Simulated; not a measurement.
# GeCl2: the cost of one run

Program: an electronic-structure code. Level of theory: DFT PBE+D3(BJ), scalar-relativistic, plane waves, PAW, unless a step names another level. These are calculated values, not measurements.

1 further run of the same task is left out (set aside as unsound or not needed).

### Step 1. The starting structure

It takes space group C2 (No. 5, monoclinic). Conventional cell: a = 12.307 Å, b = 3.904 Å, c = 7.238 Å, α = 90.00°, β = 102.93°, γ = 90.00°. Ge (site symmetry 1) is surrounded by 4 Cl at 2.40 to 2.83 Å. Around Cl (site symmetry 1) lie 2 Ge at 2.49 to 2.71 Å. Cl (site symmetry 1) has 1 Ge at 2.40 Å as nearest neighbours.

As a file:

```cif
data_structure
_symmetry_space_group_name_H-M 'P 1'
_symmetry_Int_Tables_number 1
_cell_length_a 6.4557
_cell_length_b 6.4557
_cell_length_c 7.2384
_cell_angle_alpha 102.315
_cell_angle_beta 102.315
_cell_angle_gamma 35.198
_cell_volume 169.47
loop_
_atom_site_label
_atom_site_type_symbol
_atom_site_fract_x
_atom_site_fract_y
_atom_site_fract_z
_atom_site_occupancy
Ge1 Ge 0.46032 0.02215 0.23221 1
Ge2 Ge 0.97785 0.53968 0.76779 1
Cl1 Cl 0.80889 0.44433 0.32954 1
Cl2 Cl 0.31701 0.93575 0.91719 1
Cl3 Cl 0.06425 0.68299 0.08281 1
Cl4 Cl 0.55567 0.19111 0.67046 1
```

It is the end of an earlier relaxation with the same method, from a generated guess; it needn't be the stable form of this composition. At a tolerance of 0.02 Å it has space group C2 (No. 5); it has 28.25 Å³/atom, an uncorrected energy of -0.91 eV/atom over the elements.

### Step 2. Static run: bands, density of states and charges

The input, input.yaml:

```yaml
crystal:
  lattice:
    - [6.1535177166, -1.9518944214, 0.0199483351]
    - [6.1535177166, 1.9518944214, 0.0199483351]
    - [-1.6425445444, 0.0, 7.0495494292]
  atoms:
    - { symbol: Ge, position: [0.460324718, 0.0221467831, 0.2322069532] }
    - { symbol: Ge, position: [0.9778532169, 0.539675282, 0.7677930468] }
    - { symbol: Cl, position: [0.8088930429, 0.4443305251, 0.3295441593] }
    - { symbol: Cl, position: [0.3170122479, 0.9357459832, 0.9171903356] }
    - { symbol: Cl, position: [0.0642540168, 0.6829877521, 0.0828096644] }
    - { symbol: Cl, position: [0.5556694749, 0.1911069571, 0.6704558407] }
basis:
  ecutwfc: 420
kpoints:
  mp_grid: { grid: [6, 6, 4] }
  band_path:
    path:
      - [[0.0, 0.0, 0.0], [-0.27647949, 0.27647949, 0.0]]
      - [[-0.72352051, -0.27647949, 0.0], [-0.5, -0.5, 0.0], [0.0, 0.0, 0.0], [-0.5, -0.5, 0.5], [-0.73359477, -0.26640523, 0.5]]
      - [[-0.26640523, 0.26640523, 0.5], [0.0, 0.0, 0.5], [0.0, 0.0, 0.0]]
      - [[-0.5, 0.0, 0.5], [0.0, 0.0, 0.0], [-0.5, 0.0, 0.0]]
    npoints: 14
hamiltonian:
  xc: pbe
  dispersion: d3bj
scf:
  occupations: { method: gaussian, width: 0.02 }
  n_extra_bands: 15
output:
  forces: true
  stress: true
  eigenvalues: true
  populations: true
  dos: { projected: true, de: 0.02, nscf_kmesh: { grid: [9, 9, 6] } }
  bader: true
  write_density: true
  write_potential: true
  elf: true
  volumetric_format: npy
```

Launch:

```bash
$ dft run input.yaml --threads 1 --pin off --max-ram 3072MiB --backend cpu --events-out ev --progress --plain --runs-dir out
```

**Question.** How long does this run take on 1 thread of Arm Neoverse V2, shared host, and how much memory does it need?

About 3.1 min, with a peak of 0.82 GiB.
